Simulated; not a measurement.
# A Si vacancy and N started on a Si site in diamond Si, 63 atoms, charge +1, part 2 of 4

unnamed code, PAW. Earlier steps stand in the parts before.

### 3 HSE06 on the final geometry

Input file in.yaml:

```yaml
crystal:
  lattice:
    - [10.865579, 0.000000, 0.000000]
    - [0.000000, 10.865579, 0.000000]
    - [0.000000, 0.000000, 10.865579]
  atoms:
    - { symbol: Si, position: [0.999917, 0.999895, 0.000567] }
    - { symbol: Si, position: [0.997528, 0.997579, 0.500472] }
    - { symbol: Si, position: [0.997587, 0.499815, 0.998271] }
    - { symbol: Si, position: [0.999176, 0.499206, 0.499913] }
    - { symbol: Si, position: [0.499763, 0.997595, 0.998214] }
    - { symbol: Si, position: [0.499257, 0.999111, 0.499933] }
    - { symbol: Si, position: [0.499252, 0.499276, 0.999808] }
    - { symbol: Si, position: [0.124271, 0.124278, 0.124843] }
    - { symbol: Si, position: [0.123095, 0.123156, 0.626767] }
    - { symbol: Si, position: [0.123164, 0.626034, 0.123917] }
    - { symbol: Si, position: [0.123778, 0.625061, 0.625632] }
    - { symbol: Si, position: [0.625999, 0.123166, 0.123856] }
    - { symbol: Si, position: [0.624971, 0.123870, 0.625624] }
    - { symbol: Si, position: [0.624982, 0.625046, 0.124475] }
    - { symbol: Si, position: [0.248092, 0.248125, 0.996802] }
    - { symbol: Si, position: [0.246514, 0.246524, 0.495495] }
    - { symbol: Si, position: [0.255543, 0.747029, 0.995931] }
    - { symbol: Si, position: [0.254679, 0.744987, 0.502584] }
    - { symbol: Si, position: [0.747009, 0.255528, 0.995889] }
    - { symbol: Si, position: [0.744940, 0.254684, 0.502561] }
    - { symbol: Si, position: [0.752124, 0.752151, 0.003238] }
    - { symbol: Si, position: [0.736263, 0.736223, 0.532383] }
    - { symbol: Si, position: [0.372823, 0.372878, 0.121222] }
    - { symbol: Si, position: [0.371806, 0.371948, 0.616691] }
    - { symbol: Si, position: [0.375106, 0.871453, 0.126207] }
    - { symbol: Si, position: [0.386974, 0.865006, 0.625805] }
    - { symbol: Si, position: [0.871427, 0.375093, 0.126178] }
    - { symbol: Si, position: [0.864979, 0.386994, 0.625742] }
    - { symbol: Si, position: [0.876096, 0.876099, 0.129553] }
    - { symbol: Si, position: [0.874000, 0.874088, 0.629428] }
    - { symbol: Si, position: [0.248054, 0.996179, 0.248672] }
    - { symbol: Si, position: [0.255530, 0.995264, 0.747782] }
    - { symbol: Si, position: [0.246593, 0.494813, 0.247339] }
    - { symbol: Si, position: [0.254617, 0.501939, 0.745526] }
    - { symbol: Si, position: [0.747058, 0.995254, 0.256222] }
    - { symbol: Si, position: [0.752072, 0.002589, 0.752753] }
    - { symbol: Si, position: [0.744916, 0.501937, 0.255290] }
    - { symbol: Si, position: [0.736273, 0.531778, 0.736974] }
    - { symbol: Si, position: [0.372798, 0.120485, 0.373528] }
    - { symbol: Si, position: [0.375117, 0.125610, 0.872086] }
    - { symbol: Si, position: [0.371901, 0.616114, 0.372657] }
    - { symbol: Si, position: [0.386935, 0.625042, 0.865632] }
    - { symbol: Si, position: [0.871472, 0.125579, 0.375745] }
    - { symbol: Si, position: [0.876052, 0.128829, 0.876759] }
    - { symbol: Si, position: [0.865013, 0.625003, 0.387648] }
    - { symbol: Si, position: [0.874090, 0.628807, 0.874790] }
    - { symbol: Si, position: [0.996158, 0.248051, 0.248655] }
    - { symbol: Si, position: [0.995217, 0.255597, 0.747798] }
    - { symbol: Si, position: [0.995258, 0.747104, 0.256301] }
    - { symbol: Si, position: [0.002491, 0.752156, 0.752776] }
    - { symbol: Si, position: [0.494763, 0.246572, 0.247270] }
    - { symbol: Si, position: [0.501868, 0.254766, 0.745492] }
    - { symbol: Si, position: [0.501869, 0.744910, 0.255366] }
    - { symbol: Si, position: [0.531727, 0.736268, 0.736960] }
    - { symbol: Si, position: [0.120499, 0.372747, 0.373461] }
    - { symbol: Si, position: [0.125563, 0.375174, 0.872141] }
    - { symbol: Si, position: [0.125583, 0.871532, 0.375811] }
    - { symbol: Si, position: [0.128861, 0.876054, 0.876769] }
    - { symbol: Si, position: [0.616228, 0.371820, 0.372433] }
    - { symbol: Si, position: [0.625034, 0.386982, 0.865649] }
    - { symbol: Si, position: [0.625064, 0.864950, 0.387652] }
    - { symbol: Si, position: [0.628780, 0.874094, 0.874759] }
    - { symbol: N, position: [0.654348, 0.654367, 0.655033] }
  symmetry: { detect: false }
kpoints:
  mp_grid: { grid: [1, 1, 1], shift: [0.25, 0.25, 0.25] }
hamiltonian:
  xc: hse06
total_charge: 1
scf:
  occupations: { method: fermi_dirac, width: 0.01 }
output:
  forces: true
  eigenvalues: true
  populations: true
  charged_corrections: { epsilon: 11.7 }
  eigenstates: { kpoints: [[0.25, 0.25, 0.25]], e_range: [-6.0, 6.0], localisation: true }
  write_density: true
  write_potential: true
  elf: true
  volumetric_format: npy
```

Run with:

```
$ dft run in.yaml --threads 4 --pin off --max-ram 61750MiB --runs-dir r --events-out ev --progress --plain --backend cuda --devices 0, --max-vram 37GiB
```

The program printed:

```text
Pseudopotentials: kind: paw
Functional definition: HSE06
  parameter a = 0.25
  parameter omega = 0.11/bohr
  exchange = pbe_x - a*pbe_x_sr(omega) + a*exact_x_sr(omega)
  correlation = pbe_c
Crystal: 63 atoms, lattice volume = 1282.799 Å³
Basis set: ecut = 420 eV, 25173 PW (Γ), exchange–correlation on 150×150×150 points (8 copies of the dense FFT grid, shifted against one another)
Bands: 189, of which v1, the nominal top of the filled ones, is band 126 counted from 1 (125 counted from 0)
Symmetry: 1 space group operations
k-points: 1
Non-local potential: Si, projectors of the file, l = 0: 2, l = 1: 2, l = 2: 2
Non-local potential: N, projectors of the file, l = 0: 2, l = 1: 2, l = 2: 1
PAW form: soft (Blöchl's): semilocal exchange-correlation on the pseudo side does not see the compensation charge
PAW frozen core: Si, regenerated for the run's functional, and the local potential with it (the file was generated under x = pbe(κ = 0.804, μ = 0.2195149727645171), c = pbe(β = 0.06672455060314922))
PAW frozen core: N, regenerated for the run's functional, and the local potential with it (the file was generated under x = pbe(κ = 0.804, μ = 0.2195149727645171), c = pbe(β = 0.06672455060314922))
PAW one-centre angular grid: Si, 110 points (default); XC on 64 Gauss nodes
PAW one-centre angular grid: N, 110 points (default); XC on 64 Gauss nodes
Initial density: superposition of atomic densities (neutral atoms scaled as one to the charged cell's electrons: chi_scale 0, normalization atom), corrected by the library's trained network
Initial wavefunctions: pseudopotential atomic-orbital guess
Functional: x = pbe(κ = 0.804, μ = 0.2195149727645171), c = pbe(β = 0.06672455060314922), warm-up for x = pbe(κ = 0.804, μ = 0.2195149727645171) + 0.25 (exact − pbe) at short range (hse, ω = 0.20786987370883472 Å⁻¹), c = pbe(β = 0.06672455060314922); HSE06 as pw.x's `hse` composes it (authors' and Libxc's form: `xc: wpbeh`)
SCF iter   1: F=—  HF=-39807.858468 eV  |F-HF|=—  |Δ(HF+E_count)|=         —  Δρ=4.80e-3  dr2=1.34e0  ethr=1.77e-3  ⟨swp⟩=13.0  Hψ=1139  notcnv=0
preconditioner: auto → none  [insulator: Δε(μ)=1.251 eV  Ē_g=7.846 eV  σ=0.010 eV  W_gap=1.00  n_scr=178 (ndim 8)  ℏωp=16.5 eV  f_vac=0.000  D(μ)=0.00/eV (n_scr^D=0)]
SCF iter   2: F=—  HF=-39807.640862 eV  |F-HF|=—  |Δ(HF+E_count)|=   2.18e-1  Δρ=2.08e-3  dr2=2.82e-1  ethr=5.33e-4  ⟨swp⟩=7.0  Hψ=524  notcnv=0
iter 3 solved again at ethr=9.61e-6 eV; its pass at ethr=1.12e-4 eV (dr2=2.42e-2 eV) is discarded
SCF iter   3: F=—  HF=-39807.605057 eV  |F-HF|=—  |Δ(HF+E_count)|=   3.58e-2  Δρ=1.04e-3  dr2=2.48e-2  ethr=9.61e-6  ⟨swp⟩=8.0  Hψ=933  notcnv=0
SCF iter   4: F=—  HF=-39807.603051 eV  |F-HF|=—  |Δ(HF+E_count)|=   2.01e-3  Δρ=4.11e-4  dr2=2.17e-3  ethr=9.61e-6  ⟨swp⟩=4.0  Hψ=420  notcnv=0
SCF iter   5: F=—  HF=-39807.603421 eV  |F-HF|=—  |Δ(HF+E_count)|=   3.71e-4  Δρ=1.16e-4  dr2=5.18e-4  ethr=8.60e-7  ⟨swp⟩=6.0  Hψ=505  notcnv=0
SCF iter   6: F=-39807.603377 eV  HF=-39807.603384 eV  |F-HF|=6.47e-6  |Δ(HF+E_count)|=   3.75e-5  Δρ=2.81e-5  dr2=1.92e-5  ethr=2.05e-7  ⟨swp⟩=3.0  Hψ=335  notcnv=0
SCF 1 stopped early in 6 iterations: F = -39807.603377 eV  dr2 = 1.92e-5
Initial density: handed on by an earlier stage of this run
Initial wavefunctions: those handed on with the density
Functional: x = pbe(κ = 0.804, μ = 0.2195149727645171) + 0.25 (exact − pbe) at short range (hse, ω = 0.20786987370883472 Å⁻¹), c = pbe(β = 0.06672455060314922); HSE06 as pw.x's `hse` composes it (authors' and Libxc's form: `xc: wpbeh`)
Exchange kernel: α = 0.2500, screened, ω = 0.2079 Å⁻¹, Wigner–Seitz truncation, v(0) = 943.1428 eV·Å³, q-mesh 1×1×1, nearest image of the exchange supercell L = 10.87 Å, pair-density grid 54×54×54, without the augmentation charges, whose exchange is taken in its separable form (sized by the pseudopotential files, 75×75×75 at the most)
Frozen-core exchange: fock
SCF iter   1: F=—  HF=-39836.987326 eV  |F-HF|=—  |Δ(HF+E_count)|=         —  Δρ=3.24e-3  dr2=1.41e-1  ethr=7.61e-8  ⟨swp⟩=11.0  Hψ=1336  notcnv=0
preconditioner: auto → none  [insulator: Δε(μ)=1.515 eV  Ē_g=8.977 eV  σ=0.010 eV  W_gap=1.00  n_scr=178 (ndim 8)  ℏωp=16.4 eV  f_vac=0.000  D(μ)=0.00/eV (n_scr^D=0)]
SCF iter   2: F=—  HF=-39836.939699 eV  |F-HF|=—  |Δ(HF+E_count)|=   4.76e-2  Δρ=1.50e-3  dr2=3.30e-2  ethr=7.61e-8  ⟨swp⟩=5.0  Hψ=804  notcnv=0
SCF iter   3: F=—  HF=-39837.045289 eV  |F-HF|=—  |Δ(HF+E_count)|=   1.06e-1  Δρ=1.01e-3  dr2=3.30e-2  ethr=7.61e-8  ⟨swp⟩=5.0  Hψ=907  notcnv=0
[... 1 line left out ...]
SCF iter   5: F=—  HF=-39837.039567 eV  |F-HF|=—  |Δ(HF+E_count)|=   1.23e-2  Δρ=3.85e-4  dr2=1.13e-2  ethr=7.61e-8  ⟨swp⟩=6.0  Hψ=886  notcnv=0
SCF iter   6: F=—  HF=-39837.037615 eV  |F-HF|=—  |Δ(HF+E_count)|=   1.95e-3  Δρ=1.33e-4  dr2=1.00e-3  ethr=7.61e-8  ⟨swp⟩=5.0  Hψ=507  notcnv=0
SCF iter   7: F=—  HF=-39837.040852 eV  |F-HF|=—  |Δ(HF+E_count)|=   3.24e-3  Δρ=1.64e-4  dr2=4.87e-4  ethr=7.61e-8  ⟨swp⟩=5.0  Hψ=700  notcnv=0
SCF iter   8: F=-39837.040704 eV  HF=-39837.040719 eV  |F-HF|=1.51e-5  |Δ(HF+E_count)|=   1.33e-4  Δρ=2.50e-5  dr2=3.59e-5  ethr=7.61e-8  ⟨swp⟩=3.0  Hψ=392  notcnv=0
SCF 2 stopped early in 8 iterations: F = -39837.040704 eV  dr2 = 3.59e-5
  Residual-converged pass: ⟨swp⟩=5.0  Hψ=569  notcnv=0  max |occ|·‖R‖ = 6.3e-6 eV (tolerance 6.7e-6 eV)  dr2=3.60e-5  dr2_onsite=1.35e-7  max |Δocc| = 0.0e0
hybrid outer 1: dexx = +1.291e-1 eV, tail = 8.29e-5 eV
SCF iter   1: F=—  HF=-39837.039680 eV  |F-HF|=—  |Δ(HF+E_count)|=         —  Δρ=2.34e-5  dr2=1.37e-5  ethr=1.65e-7  ⟨swp⟩=6.0  Hψ=511  notcnv=0
preconditioner: auto → none  [insulator: Δε(μ)=1.491 eV  Ē_g=8.990 eV  σ=0.010 eV  W_gap=1.00  n_scr=178 (ndim 8)  ℏωp=16.4 eV  f_vac=0.000  D(μ)=0.00/eV (n_scr^D=0)]
SCF iter   2: F=—  HF=-39837.039677 eV  |F-HF|=—  |Δ(HF+E_count)|=   2.96e-6  Δρ=5.01e-6  dr2=9.45e-7  ethr=5.04e-9  ⟨swp⟩=3.0  Hψ=342  notcnv=0
SCF iter   3: F=—  HF=-39837.039680 eV  |F-HF|=—  |Δ(HF+E_count)|=   3.38e-6  Δρ=4.79e-6  dr2=8.03e-7  ethr=1.93e-10  ⟨swp⟩=6.0  Hψ=630  notcnv=0
SCF iter   4: F=—  HF=-39837.039680 eV  |F-HF|=—  |Δ(HF+E_count)|=   1.06e-7  Δρ=1.81e-6  dr2=3.56e-7  ethr=1.93e-10  ⟨swp⟩=4.0  Hψ=391  notcnv=0
SCF iter   5: F=—  HF=-39837.039680 eV  |F-HF|=—  |Δ(HF+E_count)|=   6.14e-8  Δρ=6.98e-7  dr2=3.02e-8  ethr=1.31e-10  ⟨swp⟩=3.0  Hψ=328  notcnv=0
SCF iter   6: F=-39837.039680 eV  HF=-39837.039680 eV  |F-HF|=9.91e-9  |Δ(HF+E_count)|=   1.33e-7  Δρ=8.46e-7  dr2=1.53e-8  ethr=5.47e-12  ⟨swp⟩=6.0  Hψ=700  notcnv=0
SCF 3 converged in 6 iterations: F = -39837.039680 eV  dr2 = 1.53e-8
  Residual-converged pass: ⟨swp⟩=2.0  Hψ=259  notcnv=0  max |occ|·‖R‖ = 2.1e-6 eV (tolerance 2.5e-6 eV)  dr2=1.53e-8  dr2_onsite=1.66e-10  max |Δocc| = 0.0e0
[... from here the SCF cycle lines were not kept, up to the last twenty ...]
hybrid outer 2: dexx = +4.151e-6 eV, tail = 3.14e-8 eV, Δε = 8.41e-4 eV (about 2.12e-5 eV left of the loop's levels), ΔF = 3.37e-3 eV/Å (tail 2.20e-4)
WARN: the filled states extend beyond the cell (their overlap across the Brillouin zone is 0.319, against 0 in a metal and nearly 1 for localised states). With one k-point a hybrid's gap, moments and forces can then be wrong. Use a denser k-mesh, or a larger cell for a defect
NSCF: frozen V_eff on 1 k-points
hybrid SCF converged: 2 outer / 14 inner (+6 warm-up), last move |dexx| = 4.15e-6 eV, tail = 3.14e-8 eV
Stability not checked: this state was not tested for a lower state beside it, because the functional holds exact exchange (a hybrid, or Hartree-Fock), whose exchange loop this test does not read (fock_operator; see scf.lower_state_search)
Free energy (F): -39837.039680 eV
Harris-Foulkes:  -39837.039680 eV  (|F-HF|=9.91e-9)
Internal energy: -39837.039680 eV  (E = F + TS)
E sigma→0 (E₀):  -39837.039680 eV
Fermi energy:    5.876052 eV
--- Per-component energies (eV) ---
  E_band       = -1.506287
  E_kinetic    = 2602.333928
  E_local      = -2167.270222  (includes V_loc(G=0)·N_el)
  E_nonlocal   = 1602.581103
  E_hartree    = 646.198947
  E_xc         = -2822.140725
  E_vxc        = -2408.093213  (∫ρ·V_xc dr)
  E_exx        = -354.978445  (= α·E_x^exact, valence–valence)
  E_paw        = -32222.592837  (= ΣΔE_a)
  E_vpaw       = -213.498677  (= ΣTr[D̂ρ^β])
  E_aug_tail   = 0.000478  (compensation charges beyond the density's cutoff)
  E_ewald      = -7117.484546
  E_core_change = -3.687359  (= ΣΔE_core)
  E_smearing   = -0.000000  (= −TS)
  E_closure    = -0.000000  (closes the sum)
  E_deformation_potential = 12.247712  (in the stress; not in F)
  Σ components = -39837.039680   (vs F -39837.039680, Δ=0.00e0)
--- Forces (eV/Å), atoms counted from 1 ---
  atom   1  Si    -0.00324841    -0.00166351    -0.00145355
  atom   2  Si    -0.00338561    -0.00271436     0.02461732
  atom   3  Si    -0.00570299     0.02490870    -0.00331730
  atom   4  Si    -0.03419091     0.00632910     0.00638244
  atom   5  Si     0.02556833    -0.00470228    -0.00296056
  atom   6  Si     0.00496206    -0.03220260     0.00623636
  atom   7  Si     0.00449382     0.00541230    -0.03243349
  atom   8  Si     0.00467253     0.00442149     0.00628052
  atom   9  Si     0.01355596     0.01369424    -0.03193202
  atom  10  Si     0.01309485    -0.03023619     0.01199019
  atom  11  Si     0.02787614     0.00599979     0.00659960
  atom  12  Si    -0.03119052     0.01207263     0.01080220
  atom  13  Si     0.00565921     0.02693670     0.00724708
  atom  14  Si     0.00503502     0.00521190     0.02875366
  atom  15  Si    -0.01174251    -0.01234877     0.00200238
  atom  16  Si    -0.00529010    -0.00670969    -0.03839921
  atom  17  Si    -0.02536481     0.03256410    -0.01080528
  atom  18  Si    -0.01032753    -0.03380878     0.04696112
  atom  19  Si     0.03360341    -0.02445860    -0.00978039
  atom  20  Si    -0.03136071    -0.00945357     0.04455359
  atom  21  Si    -0.00100395    -0.00036784     0.00458417
  atom  22  Si     0.00358302     0.00399097     0.06351131
  atom  23  Si     0.00325699     0.00156106     0.01104269
  atom  24  Si    -0.04372427    -0.04488357     0.02913077
  atom  25  Si    -0.00423900     0.00389459     0.01419536
  atom  26  Si     0.00379506     0.03478658    -0.05374584
  atom  27  Si     0.00433490    -0.00287313     0.01377396
  atom  28  Si     0.03424456     0.00525901    -0.04904007
  atom  29  Si    -0.00036223    -0.00211319     0.00656848
  atom  30  Si     0.00838918     0.00614454     0.00831802
  atom  31  Si    -0.01184290     0.00171276    -0.00949031
  atom  32  Si    -0.02476888    -0.01190380     0.03116219
  atom  33  Si    -0.00698654    -0.03701139    -0.00862487
  atom  34  Si    -0.00944526     0.04509766    -0.03105225
  atom  35  Si     0.03123261    -0.01213874    -0.02296900
  atom  36  Si    -0.00244498     0.00340135    -0.00008028
  atom  37  Si    -0.03028846     0.04442377    -0.01115633
  atom  38  Si     0.00351277     0.05927041     0.00222667
  atom  39  Si     0.00352041     0.01218691     0.00105277
  atom  40  Si    -0.00309601     0.01569529     0.00424888
  atom  41  Si    -0.04579886     0.02599649    -0.04611803
  atom  42  Si     0.00608262    -0.05046339     0.03481078
  atom  43  Si     0.00344122     0.01259390    -0.00320218
  atom  44  Si    -0.00014243     0.00795487    -0.00205682
  atom  45  Si     0.03275577    -0.04755457     0.00453328
  atom  46  Si     0.00531661     0.00837503     0.00440327
  atom  47  Si    -0.00095013    -0.01226248    -0.01152118
  atom  48  Si    -0.01186810    -0.02669678     0.03157961
  atom  49  Si    -0.01195211     0.03145000    -0.02744498
  atom  50  Si     0.00711025    -0.00169765    -0.00127320
  atom  51  Si    -0.03870690    -0.00730211    -0.00728786
  atom  52  Si     0.04403161    -0.01205261    -0.03090148
  atom  53  Si     0.04577936    -0.03250231    -0.01086632
  atom  54  Si     0.06317103     0.00382805     0.00452156
  atom  55  Si     0.01276897     0.00621445     0.00512453
  atom  56  Si     0.01348028    -0.00536428     0.00212995
  atom  57  Si     0.01257456     0.00267674    -0.00610170
  atom  58  Si     0.00439018    -0.00123689    -0.00246224
  atom  59  Si     0.02659096    -0.04498531    -0.04276967
  atom  60  Si    -0.04985566     0.00523020     0.03228915
  atom  61  Si    -0.05040977     0.03625667     0.00226420
  atom  62  Si     0.00796729     0.00692692     0.00414100
  atom  63  N     -0.01018775    -0.01079612    -0.00881532
  max |Σ_I F_I| component: 2.67e-5 eV/Å
--- Charged-cell corrections in eV (Makov–Payne, q = +1.000 e, ε = 11.700) ---
  F (periodic)     = -39837.039680  (uncorrected; the corrections below are reported, never added to it)
  E_corr1          = +0.160690  (monopole, q²α_M/2εL)
  F Makov-Payne    = -39836.878990  (F + E_corr1; no measured alignment; for a localised charge, not one spread in a band: unchecked)
--- Band table (eV) ---
  k-point 0: bands = [... 114 lower levels ..., "4.3181", "4.3545", "4.3548", "4.3899", "4.3921", "4.3923", "4.6166", "4.6167", "4.6587", "4.9271", "5.1302", "5.1305", "6.6214", "6.6221", "7.0343", "7.1900", "7.1904", "7.4700", "7.7125", "7.7129", "7.7565", "8.1739", "8.2027", "8.2032", ... 51 higher levels ...]
--- Löwdin populations: 63 sites ---
  site symbol       q [e]
     0     Si      3.9490
     1     Si      3.9501
     2     Si      3.9502
     3     Si      3.9550
     4     Si      3.9502
     5     Si      3.9550
     6     Si      3.9550
     7     Si      3.9419
     8     Si      3.9309
     9     Si      3.9309
    10     Si      3.9532
    11     Si      3.9308
    12     Si      3.9532
    13     Si      3.9532
    14     Si      3.9493
    15     Si      3.9518
    16     Si      3.9445
    17     Si      3.9448
    18     Si      3.9445
    19     Si      3.9449
    20     Si      3.9521
    21     Si      3.5326
    22     Si      3.9500
    23     Si      3.9232
    24     Si      3.9406
    25     Si      3.9717
    26     Si      3.9405
    27     Si      3.9717
    28     Si      3.9465
    29     Si      3.9820
    30     Si      3.9493
    31     Si      3.9445
    32     Si      3.9518
    33     Si      3.9448
    34     Si      3.9445
    35     Si      3.9522
    36     Si      3.9448
    37     Si      3.5327
    38     Si      3.9500
    39     Si      3.9406
    40     Si      3.9234
    41     Si      3.9717
    42     Si      3.9405
    43     Si      3.9465
    44     Si      3.9716
    45     Si      3.9820
    46     Si      3.9493
    47     Si      3.9445
    48     Si      3.9445
    49     Si      3.9521
    50     Si      3.9518
    51     Si      3.9448
    52     Si      3.9448
    53     Si      3.5327
    54     Si      3.9500
    55     Si      3.9406
    56     Si      3.9406
    57     Si      3.9465
    58     Si      3.9223
    59     Si      3.9717
    60     Si      3.9717
    61     Si      3.9820
    62      N      5.8628
  spilling = 0.009951 (of n_electrons = 252.000000)
```

It took 50 s on 1 × data-centre GPU with 4 threads, shared host; peak host memory 2.8 GiB.

The program warns that the k points sampled are too few to trust the gap.

At the single k point (¼, ¼, ¼) the filled levels end at 5.130 eV and the empty ones begin at 6.621 eV, a spacing of 1.49 eV.

The states next to the gap (eigenstates.tsv), from the top filled level:

| level (eV) | spin | filling | atoms sharing it | main element | its share | largest atom |
| --- | --- | --- | --- | --- | --- | --- |
| -0.51 | both | 2.00 | 41.3 | Si | 1.00 | – |
| -0.47 | both | 2.00 | 36.6 | Si | 0.94 | – |
| -0.20 | both | 2.00 | 52.0 | Si | 1.00 | – |
| 0.00 | both | 2.00 | 53.1 | Si | 0.99 | – |
| 0.00 | both | 2.00 | 53.0 | Si | 0.99 | – |
| 1.49 | both | 0.00 | 8.2 | Si | 1.00 | Si59 (0.31) |
| 1.49 | both | 0.00 | 8.2 | Si | 1.00 | Si41 (0.23) |
| 1.90 | both | 0.00 | 34.1 | Si | 0.96 | – |

The largest force by HSE06 is only 0.07 eV/Å (on Si41), so the positions lie close to this level's own in this cell.

Density in a lattice plane of the grid's cell (edges 10.87 and 10.87 Å, at 0.654 of the third edge), which holds N.

Ten even steps from '0' (0.02 e/Å³) to '9' (3.45 e/Å³):
```
000000011000000000011100
000000001000000000011000
000000000001000000000011
000000000011100000000111
000000000000000000000000
011100000000002462000000
011000000000002994000000
000011000000001342000000
000111000000000000000000
000000000000000000010000
000000011100000000011000
000000011000000000010000
000000000011000000000011
000000000111000000000011
000000000000000000000000
011000000000011100000000
011000000000011000000000
000011000000000011000000
000111000000000111000000
000000000000000000000000
```
Columns run along the first of these edges and rows up along the second, over one cell in 24 and 20 even steps from the bottom left corner. Atoms in the plane (fractional): N at (0.65, 0.66).

ELF in the same plane.

Values, 12 rows by 12 columns:
```
0.32 0.03 0.11 0.66 0.89 0.40 0.37 0.04 0.08 0.68 0.80 0.35
0.73 0.12 0.03 0.31 0.49 0.67 0.86 0.21 0.04 0.44 0.42 0.81
0.60 0.74 0.33 0.25 0.41 0.77 0.83 0.41 0.55 0.24 0.43 0.68
0.72 0.83 0.35 0.34 0.04 0.13 0.26 0.84 0.25 0.54 0.04 0.08
0.36 0.39 0.84 0.74 0.15 0.03 0.04 0.64 0.84 0.40 0.21 0.04
0.24 0.36 0.72 0.60 0.81 0.47 0.04 0.04 0.26 0.83 0.86 0.37
0.30 0.03 0.11 0.71 0.88 0.57 0.47 0.03 0.13 0.77 0.66 0.40
0.65 0.13 0.03 0.33 0.33 0.89 0.80 0.15 0.04 0.41 0.49 0.89
0.66 0.75 0.31 0.25 0.33 0.70 0.60 0.74 0.34 0.25 0.30 0.65
0.76 0.83 0.39 0.30 0.03 0.11 0.73 0.84 0.35 0.33 0.03 0.11
0.38 0.39 0.84 0.74 0.13 0.03 0.36 0.39 0.84 0.73 0.12 0.03
0.24 0.38 0.75 0.65 0.65 0.31 0.24 0.36 0.71 0.60 0.73 0.33
```
Columns run along the first of these edges and rows up along the second, over one cell in 12 and 12 even steps from the bottom left corner. Atoms in the plane (fractional): N at (0.65, 0.66).

Both are smooth fields of the valence electrons: close to the nuclei they are not physical.

The highest ELF values outside the cores: 0.97 on the Si–Si line, 1.1 Å from Si; 0.88 on the N–Si line, 0.8 Å from N; 0.87 beside N, off the lines to its neighbours, 0.7 Å from N.

(Part 2 of 4 ends here.)
